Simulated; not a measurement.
# WS: magnetic states, part 2 of 4

The task, for WS: relax the cell, then find which magnetic order is lowest.

DFT PBE, scalar-relativistic, plane waves, PAW for the base; runs at other levels say so in their headings and inputs. Steps at another level of theory say so in their titles or inputs.

## 4. Full relaxation

input.yaml

```yaml
crystal:
  lattice:
    - [0.0, 2.6656205919, 2.6656205919]
    - [2.6656205919, 0.0, 2.6656205919]
    - [2.6656205919, 2.6656205919, 0.0]
  atoms:
    - { symbol: W, position: [0.0, 0.0, 0.0] }
    - { symbol: S, position: [0.25, 0.25, 0.25] }
basis:
  ecutwfc: 420
kpoints:
  mp_grid: { grid: [14, 14, 14] }
hamiltonian:
  xc: pbe
scf:
  occupations: { method: gaussian, width: 0.1 }
output:
  forces: true
  stress: true
  eigenvalues: true
  write_density: true
  write_potential: true
  elf: true
  volumetric_format: npy
relax:
  adjacent_minimum: "off"
  f_tol: 0.01
  max_steps: 80
  cell: { stress_tol: 0.05 }
```

Launch:

```sh
> dft run input.yaml --threads 1 --pin off --max-ram 2560MiB --backend cpu --events-out ev --progress --plain --runs-dir out
```

Log:

```text
Warning: RAYON_NUM_THREADS=1 ignored (pool sized by the plan → 1); use --threads N
Engine: dft, x86_64-unknown-linux-gnu
Pseudopotentials: kind: paw
Pseudopotential: W, paw, valence charge 14, recommended cutoff 420 eV (normal), W.paw
Pseudopotential: S, paw, valence charge 6, recommended cutoff 420 eV (normal), S.paw
Functional definition: PBE
  parameter kappa = 0.804
  parameter beta = 0.06672455060314922
  exchange = pbe_x(kappa = kappa, mu = beta*pi^2/3)
  correlation = pbe_c(beta = beta)
Crystal: 2 atoms, lattice volume = 37.881 Å³
Basis set: ecut = 420 eV, 725 PW (Γ), exchange–correlation on 54×54×54 points (8 copies of the dense FFT grid, shifted against one another)
Bands: 14, of which v1, the nominal top of the filled ones, is band 10 counted from 1 (9 counted from 0)
Symmetry: 24 space group operations
Space group: F-43m (ITA 216), of the structure as read, at distance tolerance 3.4e-5 Å
k-points: 104 of 2744 (time reversal used)
Non-local potential: W, projectors of the file, l = 0: 3, l = 1: 2, l = 2: 2, l = 3: 1
Non-local potential: S, projectors of the file, l = 0: 2, l = 1: 2, l = 2: 2
PAW form: soft (Blöchl's): semilocal exchange-correlation on the pseudo side does not see the compensation charge
PAW one-centre angular grid: W, 590 points (default); XC on 64 Gauss nodes
PAW one-centre angular grid: S, 110 points (default); XC on 64 Gauss nodes
Initial density: superposition of atomic densities (neutral atoms: chi_scale 0, normalization atom), corrected by the library's trained network
Initial wavefunctions: pseudopotential atomic-orbital guess
Functional: x = pbe(κ = 0.804, μ = 0.2195149727645171), c = pbe(β = 0.06672455060314922)
SCF iter   1: F=—  HF=-11285.954911 eV  |F-HF|=—  |Δ(HF+E_count)|=         —  Δρ=7.74e-3  dr2=2.54e-2  ethr=1.77e-3  ⟨swp⟩=5.2  Hψ=8727  notcnv=0
preconditioner: auto → Kerker (q_TF=auto, 2.453 Å⁻¹)  [metal: Δε(μ)=0.035 eV  Ē_g=8.698 eV  σ=0.100 eV  W_gap=0.19  n_scr=14 (ndim 8)  ℏωp=20.9 eV  f_vac=0.002  D(μ)=2.09/eV (n_scr^D=14)]
SCF iter   2: F=—  HF=-11285.950213 eV  |F-HF|=—  |Δ(HF+E_count)|=   4.70e-3  Δρ=4.29e-3  dr2=6.98e-3  ethr=1.27e-4  ⟨swp⟩=1.0  Hψ=2288  notcnv=0
SCF iter   3: F=—  HF=-11285.949258 eV  |F-HF|=—  |Δ(HF+E_count)|=   9.55e-4  Δρ=1.01e-3  dr2=5.04e-4  ethr=3.49e-5  ⟨swp⟩=2.2  Hψ=1991  notcnv=0
SCF iter   4: F=—  HF=-11285.949217 eV  |F-HF|=—  |Δ(HF+E_count)|=   4.17e-5  Δρ=2.59e-4  dr2=2.86e-5  ethr=2.52e-6  ⟨swp⟩=2.1  Hψ=1992  notcnv=0
SCF iter   5: F=—  HF=-11285.949222 eV  |F-HF|=—  |Δ(HF+E_count)|=   5.38e-6  Δρ=4.79e-5  dr2=9.30e-7  ethr=1.43e-7  ⟨swp⟩=2.2  Hψ=1972  notcnv=0
SCF iter   6: F=-11285.949222 eV  HF=-11285.949222 eV  |F-HF|=8.04e-9  |Δ(HF+E_count)|=   3.61e-7  Δρ=1.04e-5  dr2=5.00e-8  ethr=5.00e-10  ⟨swp⟩=10.8  Hψ=10864  notcnv=0
SCF 1 converged in 6 iterations: F = -11285.949222 eV  dr2 = 5.00e-8
relax step   1: F+E_penalty+E_count = -11285.94922242 eV  Δ(F+E_penalty+E_count) = +0.000e0 eV  max|allowed force component| = 7.575e-17 eV/Å  Δτ_max = 0.0000 Å  P = +0.217 GPa  Ω = 37.881 Å³  (6 SCF iters, dr2 threshold 1.00e-7 eV, accepted)
Crystal: 2 atoms, lattice volume = 37.938 Å³
Initial density: handed on by an earlier stage of this run
Initial wavefunctions: those handed on with the density
iter 1 solved again at ethr=3.06e-8 eV; its pass at ethr=3.10e-3 eV (dr2=6.13e-6 eV) is discarded
SCF iter   1: F=—  HF=-11285.949246 eV  |F-HF|=—  |Δ(HF+E_count)|=         —  Δρ=1.00e-4  dr2=5.19e-6  ethr=3.06e-8  ⟨swp⟩=2.0  Hψ=8895  notcnv=0
preconditioner: auto → Kerker (q_TF=auto, 2.452 Å⁻¹)  [metal: Δε(μ)=0.029 eV  Ē_g=8.702 eV  σ=0.100 eV  W_gap=0.16  n_scr=14 (ndim 8)  ℏωp=20.9 eV  f_vac=0.000  D(μ)=2.15/eV (n_scr^D=14)]
SCF iter   2: F=—  HF=-11285.949246 eV  |F-HF|=—  |Δ(HF+E_count)|=   1.02e-7  Δρ=6.17e-5  dr2=2.11e-6  ethr=2.59e-8  ⟨swp⟩=1.0  Hψ=1456  notcnv=0
SCF iter   3: F=-11285.949245 eV  HF=-11285.949245 eV  |F-HF|=1.54e-8  |Δ(HF+E_count)|=   6.65e-7  Δρ=1.28e-5  dr2=9.50e-8  ethr=5.91e-10  ⟨swp⟩=7.1  Hψ=9411  notcnv=0
SCF 2 converged in 3 iterations: F = -11285.949245 eV  dr2 = 9.50e-8
relax step   2: F+E_penalty+E_count = -11285.94924512 eV  Δ(F+E_penalty+E_count) = -2.271e-5 eV  max|allowed force component| = 8.630e-17 eV/Å  Δτ_max = 0.0000 Å  P = -0.020 GPa  Ω = 37.938 Å³  energy of the carried Pulay correction = -1.217e-5 eV  (3 SCF iters, dr2 threshold 1.18e-7 eV, accepted)
Initial wavefunctions: pseudopotential atomic-orbital guess (no wavefunctions were taken with the density)
iter 1 solved again at ethr=1.65e-8 eV; its pass at ethr=3.10e-3 eV (dr2=3.30e-6 eV) is discarded
SCF iter   1: F=—  HF=-11285.949254 eV  |F-HF|=—  |Δ(HF+E_count)|=         —  Δρ=1.33e-5  dr2=9.58e-8  ethr=1.65e-8  ⟨swp⟩=3.2  Hψ=12884  notcnv=0
SCF iter   2: F=—  HF=-11285.949255 eV  |F-HF|=—  |Δ(HF+E_count)|=   1.36e-6  Δρ=9.28e-6  dr2=5.00e-8  ethr=4.79e-10  ⟨swp⟩=2.1  Hψ=1955  notcnv=0
SCF iter   3: F=—  HF=-11285.949255 eV  |F-HF|=—  |Δ(HF+E_count)|=   1.87e-8  Δρ=2.61e-6  dr2=3.85e-9  ethr=2.50e-10  ⟨swp⟩=2.4  Hψ=2042  notcnv=0
SCF iter   4: F=—  HF=-11285.949255 eV  |F-HF|=—  |Δ(HF+E_count)|=   2.45e-9  Δρ=7.20e-7  dr2=1.75e-10  ethr=1.93e-11  ⟨swp⟩=2.0  Hψ=1994  notcnv=0
SCF iter   5: F=-11285.949255 eV  HF=-11285.949255 eV  |F-HF|=5.46e-12  |Δ(HF+E_count)|=  2.07e-10  Δρ=1.84e-7  dr2=1.48e-11  ethr=1.00e-12  ⟨swp⟩=4.7  Hψ=7133  notcnv=0
SCF 3 converged in 5 iterations: F = -11285.949255 eV  dr2 = 1.48e-11
relax step   3: F+E_penalty+E_count = -11285.94925528 eV  Δ(F+E_penalty+E_count) = -1.016e-5 eV  max|allowed force component| = 1.039e-16 eV/Å  Δτ_max = 0.0000 Å  P = -0.021 GPa  Ω = 37.938 Å³  stress off target by 2.06e-2 GPa  SCF on the basis re-selected at this cell (its energy is not comparable with the rows above)  (5 SCF iters)
basis re-selected at this cell: Δ(F+E_penalty+E_count) = -1.016e-5 eV, ΔP = -0.000 GPa vs the last step (what re-selecting the basis moved, of the pressure what is left beyond the Pulay correction that the steps carried, after the strain that the cell walked since its last selection, with what the two solves' SCF thresholds leave and, on support functions, any second-order correction that the steps lacked; it is no measure of the basis error at this ecutwfc). This SCF's stress stands 2.06e-2 GPa from its target on what of the cell is left free (relax.cell.stress_tol is 5.00e-2 GPa) and its largest allowed force component is 1.04e-16 eV/Å (relax.f_tol is 1.00e-2 eV/Å): within both
SCF converged after 5 iterations
Free energy (F): -11285.949255 eV
Harris-Foulkes:  -11285.949255 eV  (|F-HF|=5.46e-12)
Internal energy: -11285.938497 eV  (E = F + TS)
E sigma→0 (E₀):  -11285.943876 eV
Entropy (-TS):   -0.010758 eV (-5.379 meV/atom)
Fermi energy:    13.160613 eV
--- Per-component energies (eV) ---
  E_band       = -184.285021
  E_kinetic    = 562.219593
  E_local      = -1147.262918  (includes V_loc(G=0)·N_el)
  E_nonlocal   = 30.743232
  E_hartree    = 413.770902
  E_xc         = -363.739954
  E_vxc        = -325.995960  (∫ρ·V_xc dr)
  E_paw        = -9164.027133  (= ΣΔE_a)
  E_vpaw       = -131.530725  (= ΣTr[D̂ρ^β])
  E_aug_tail   = -0.000053  (compensation charges beyond the density's cutoff)
  E_ewald      = -1617.642167
  E_smearing   = -0.010758  (= −TS)
  E_closure    = 0.000000  (closes the sum)
  Σ components = -11285.949255   (vs F -11285.949255, Δ=0.00e0)
--- Forces (eV/Å), atoms counted from 1 ---
  atom   1  W     -0.00000000     0.00000000    -0.00000000
  atom   2  S     -0.00000000     0.00000000     0.00000000
  max |Σ_I F_I| component: 2.08e-16 eV/Å
--- Stress (GPa, compression-positive) ---
       -0.020589       0.000000       0.000000
        0.000000      -0.020589       0.000000
        0.000000      -0.000000      -0.020589
  P = ⅓ Tr σ = -0.0206 GPa (-0.206 kbar)
--- Band table (eV; the first three rows and the last of 104) ---
  k-point 0: bands = ["-60.8092", "-25.1396", "-25.1396", "-25.1396", "-2.5956", "7.0468", "7.0468", "7.0468", "12.4511", "12.4511", "13.8262", "17.9090", "17.9090", "17.9090"]
  k-point 1: bands = ["-60.8090", "-25.1440", "-25.1402", "-25.1402", "-2.5491", "6.9651", "7.0750", "7.0750", "12.4173", "12.4173", "14.0425", "17.7081", "17.9481", "17.9481"]
  k-point 2: bands = ["-60.8088", "-25.1562", "-25.1420", "-25.1420", "-2.4175", "6.7662", "7.1521", "7.1521", "12.3487", "12.3487", "14.6040", "17.1470", "17.9538", "17.9538"]
  k-point 103: bands = ["-60.8063", "-25.2123", "-25.1861", "-25.1712", "-1.2746", "6.5013", "7.1000", "8.4210", "10.8169", "12.1900", "13.5646", "14.7496", "16.1363", "20.6782"]
--- Relaxed structure (2 steps of the walk, 2 accepted, 1 SCFs on fresh bases) ---
  F+E_penalty+E_count = -11285.94925528 eV   max|allowed force component| = 1.039e-16 eV/Å   (the final SCF, on the basis selected at the relaxed cell)
  cell:  # Å, volume = 37.9383 Å³
    - [7.842096019378369e-35, 2.666956606079682, 2.666956606079682]
    - [2.666956606079682, -3.801625227668194e-34, 2.666956606079682]
    - [2.666956606079682, 2.666956606079682, -5.095372032895589e-34]
  atoms:
    - { symbol: W, position: [-3.010446470138361e-36, 3.010446470138361e-36, -1.5052232350691804e-35] }
    - { symbol: S, position: [0.25, 0.25, 0.25] }
```

Wall time 23 s (1 thread of Intel Xeon at 2.70GHz, shared host); peak memory 0.41 GiB.

The steps of the relaxation:

| step | E - E(step 1) (eV/cell) | largest force component (eV/Å) | pressure (GPa) | volume (Å³) |
| --- | --- | --- | --- | --- |
| 1 | 0.0000 | 0.0000 | 0.22 | 37.88 |
| 2 | 0.0000 | 0.0000 | -0.02 | 37.94 |
| 3 | 0.0000 | 0.0000 | -0.02 | 37.94 |

Step 1 is the start. Step 3 repeats the geometry before it on a plane-wave basis chosen anew for that cell, so its energy need not be comparable with the rows above.

Lengths and angles in the start's conventional setting:

|  | before | after | change |
| --- | --- | --- | --- |
| a (Å) | 5.331 | 5.334 | +0.1 % |
| b (Å) | 5.331 | 5.334 | +0.1 % |
| c (Å) | 5.331 | 5.334 | +0.1 % |
| volume (Å³/atom) | 18.94 | 18.97 | +0.2 % |
| shortest distance (Å) | 2.308 | 2.310 | +0.1 % |
| space group (0.01 Å) | F-43m | F-43m | same |

The run keeps the 24 symmetry operations of the start, so it could not have lowered the symmetry.

The maps below are laid out on this run's own conventional cell (a, b, c = 5.334, 5.334, 5.334 Å).

Density in a lattice plane of the grid's cell (edges 5.33 and 5.33 Å, at 0.000 of the third edge), which holds W.

Values in e/Å³, 12 rows by 12 columns:
```
5.05 3.45 0.76 0.22 0.10 0.05 0.04 0.05 0.10 0.22 0.76 3.45
1.31 0.76 0.34 0.22 0.15 0.10 0.09 0.10 0.15 0.22 0.34 0.76
0.23 0.22 0.22 0.23 0.22 0.22 0.23 0.22 0.22 0.23 0.22 0.22
0.09 0.10 0.15 0.22 0.34 0.76 1.31 0.76 0.34 0.22 0.15 0.10
0.04 0.05 0.10 0.22 0.76 3.45 5.04 3.45 0.76 0.22 0.10 0.05
0.03 0.04 0.09 0.23 1.31 5.05 3.57 5.04 1.31 0.23 0.09 0.04
0.04 0.05 0.10 0.22 0.76 3.45 5.05 3.45 0.76 0.22 0.10 0.05
0.09 0.10 0.15 0.22 0.34 0.76 1.31 0.76 0.34 0.22 0.15 0.10
0.23 0.22 0.22 0.23 0.22 0.22 0.23 0.22 0.22 0.23 0.22 0.22
1.31 0.76 0.34 0.22 0.15 0.10 0.09 0.10 0.15 0.22 0.34 0.76
5.04 3.45 0.76 0.22 0.10 0.05 0.04 0.05 0.10 0.22 0.76 3.45
3.57 5.04 1.31 0.23 0.09 0.04 0.03 0.04 0.09 0.23 1.31 5.05
```
Columns run along the first of these edges and rows up along the second, over one cell in 12 and 12 even steps from the bottom left corner. Atoms in the plane (fractional): W at (0.00, 0.00), W at (0.50, 0.50).

ELF in the same plane.

Ten even steps from ' ' (0.00) to '@' (0.70):
```
==**@@@@++----::::..          ..::::----++@@@@**
@@@@%%**--------::....      ....::--------**%%@@
%%##++----======--::::......::::--======----++##
==------==++**++==----::::::----==++**++==------
------==++******++==----------==++******++==----
::::----==++**++==------==------==++**++==----::
....::::--======----++##%%##++----======--::::..
    ....::--------**%%@@@@@@%%**--------::....  
      ..::::----++@@@@**==**@@@@++----::::..    
      ....::--==##@@%%::  ::%%@@##==--::....    
      ..::::----++@@@@**==**@@@@++----::::..    
    ....::--------**%%@@@@@@%%**--------::....  
....::::--======----++##%%##++----======--::::..
::::----==++**++==------==------==++**++==----::
------==++******++==----------==++******++==----
==------==++**++==----::::::----==++**++==------
%%##++----======--::::......::::--======----++##
@@@@%%**--------::....      ....::--------**%%@@
==**@@@@++----::::..          ..::::----++@@@@**
  ::%%@@##==--::....          ....::--==##@@%%::
```
Columns run along the first of these edges and rows up along the second, over one cell in 24 and 20 even steps from the bottom left corner. Atoms in the plane (fractional): W at (0.00, 0.00), W at (0.50, 0.50).

Both are smooth fields of the valence electrons: close to the nuclei they are not physical.

Outside the cores ELF peaks at 0.87 on the S–W line, 0.8 Å from S.

## 5. Magnetic start: large parallel starting moments

input.yaml

```yaml
crystal:
  lattice:
    - [0.0, 2.6669566061, 2.6669566061]
    - [2.6669566061, 0.0, 2.6669566061]
    - [2.6669566061, 2.6669566061, 0.0]
  atoms:
    - { symbol: W, position: [0.0, 0.0, 0.0], spin: 2.5 }
    - { symbol: S, position: [0.25, 0.25, 0.25] }
basis:
  ecutwfc: 420
kpoints:
  mp_grid: { grid: [14, 14, 14] }
hamiltonian:
  xc: pbe
scf:
  occupations: { method: gaussian, width: 0.1 }
  lower_state_search: "off"
output:
  forces: true
  stress: true
  eigenvalues: true
  populations: true
magnetization:
  spin_polarized: true
```

Launch:

```sh
> dft run input.yaml --threads 1 --pin off --max-ram 2560MiB --backend cpu --events-out ev --progress --plain --runs-dir out
```

Log (excerpt; [...] marks lines left out):

```text
Warning: RAYON_NUM_THREADS=1 ignored (pool sized by the plan → 1); use --threads N
[...]
Pseudopotentials: kind: paw
Pseudopotential: W, paw, valence charge 14, recommended cutoff 420 eV (normal), W.paw
Pseudopotential: S, paw, valence charge 6, recommended cutoff 420 eV (normal), S.paw
Functional definition: PBE
[...]
Crystal: 2 atoms, lattice volume = 37.938 Å³
Basis set: ecut = 420 eV, 725 PW (Γ), exchange–correlation on 54×54×54 points (8 copies of the dense FFT grid, shifted against one another)
[...]
WARN: the starting moments were not kept: the SCF closed with an absolute magnetisation of 8.5e-6 μB, where they sum to 2.5 μB in size (1 site). That is at most 0.1 of that sum. Measured as dr2_m measures the in/out step, that magnetisation stands 1.3e-11 eV from none, at or under the [...]
--- Stress (GPa, compression-positive) ---
       -0.020586       0.000000       0.000000
       -0.000000      -0.020586      -0.000000
        0.000000      -0.000000      -0.020586
  P = ⅓ Tr σ = -0.0206 GPa (-0.206 kbar)
--- Band table (eV; the first three rows and the last of 208) ---
  k-point 0 ↑: bands = ["-60.8091", "-25.1396", "-25.1396", "-25.1396", "-2.5955", "7.0468", "7.0468", "7.0468", "12.4511", "12.4511", "13.8262", "17.9090", "17.9090", "17.9090", "21.0893", "21.0893"]
[...]
--- Löwdin populations: 2 sites ---
  site symbol       q [e]    m [muB]
     0      W     13.8544     0.0000
     1      S      5.8732     0.0000
  spilling = 0.013623 (of n_electrons = 20.000000)
```

Run time: 20 s. Hardware: 1 thread of Intel Xeon at 2.70GHz, shared host; peak memory 0.44 GiB.

Read-out: -5642.9719 eV/atom at zero smearing, pressure -0.02 GPa and no gap on the mesh. The moments have vanished. The log warns that the starting moments were lost.

## 6. Start: antiferromagnetic, doubled cell, propagation vector (0, 0, 1/2)

input.yaml

```yaml
crystal:
  lattice:
    - [0.0, 2.6669566061, 2.6669566061]
    - [2.6669566061, 0.0, 2.6669566061]
    - [5.3339132122, 5.3339132122, 0.0]
  atoms:
    - { symbol: W, position: [1.0, 0.0, 1.0], spin: 1.0 }
    - { symbol: S, position: [0.25, 0.25, 0.125] }
    - { symbol: W, position: [1.0, 0.0, 0.5], spin: -1.0 }
    - { symbol: S, position: [0.25, 0.25, 0.625] }
basis:
  ecutwfc: 420
kpoints:
  mp_grid: { grid: [14, 14, 7] }
hamiltonian:
  xc: pbe
scf:
  occupations: { method: gaussian, width: 0.1 }
  lower_state_search: "off"
output:
  forces: true
  stress: true
  eigenvalues: true
  populations: true
magnetization:
  spin_polarized: true
```

Launch:

```sh
> dft run input.yaml --threads 1 --pin off --max-ram 2560MiB --backend cpu --events-out ev --progress --plain --runs-dir out
```

Log (excerpt; [...] marks lines left out):

```text
Warning: RAYON_NUM_THREADS=1 ignored (pool sized by the plan → 1); use --threads N
[...]
Pseudopotentials: kind: paw
Pseudopotential: W, paw, valence charge 14, recommended cutoff 420 eV (normal), W.paw
Pseudopotential: S, paw, valence charge 6, recommended cutoff 420 eV (normal), S.paw
Functional definition: PBE
[...]
Crystal: 4 atoms, lattice volume = 75.877 Å³
Basis set: ecut = 420 eV, 1479 PW (Γ), exchange–correlation on 54×54×108 points (8 copies of the dense FFT grid, shifted against one another)
[...]
WARN: the starting moments were not kept: the SCF closed with an absolute magnetisation of 4.9e-5 μB, where they sum to 2 μB in size (2 sites). That is at most 0.1 of that sum. Measured as dr2_m measures the in/out step, that magnetisation stands 2.4e-10 eV from none, at or under the [...]
  atom   3  W      0.00000161     0.00000161    -0.00000161
  atom   4  S     -0.00000016    -0.00000016     0.00000016
[...]
--- Stress (GPa, compression-positive) ---
       -0.020560      -0.000002       0.000002
       -0.000002      -0.020560       0.000002
        0.000002       0.000002      -0.020560
  P = ⅓ Tr σ = -0.0206 GPa (-0.206 kbar)
--- Band table (eV; the first three rows and the last of 288) ---
[... band rows left out ...]
[...]
--- Löwdin populations: 4 sites ---
  site symbol       q [e]    m [muB]
     0      W     13.8544     0.0000
     1      S      5.8732    -0.0000
     2      W     13.8544    -0.0000
     3      S      5.8732     0.0000
  spilling = 0.013623 (of n_electrons = 40.000000)
```

Run time: 52 s. Hardware: 1 thread of Intel Xeon at 2.70GHz, shared host; peak memory 0.67 GiB.

This run gives -5642.9719 eV/atom at zero smearing, pressure -0.02 GPa and no gap on the mesh. The moments have vanished. The log warns that the starting moments were lost.

## 7. Which state is lowest

All runs keep the base geometry. A propagation vector, in units of the reciprocal vectors, doubles the cell. Energies are extrapolated to zero smearing. The moments by site are integrated in spheres around the atoms, sized by the neighbour distance.

```csv
start,ends,energy above the lowest (meV/atom),site moments (μB),gap on the mesh (eV),pressure (GPa),CPU time
no spin,non-magnetic (imposed),0.00,none,metal,0.0,23 s
large parallel starting moments,non-magnetic,0.00,none over 0.05,metal,0.0,20 s
"antiferromagnetic, doubled cell, propagation vector (0, 0, 1/2)",non-magnetic,0.00,none over 0.05,metal,0.0,52 s
```

(Continued in part 3 of 4.)
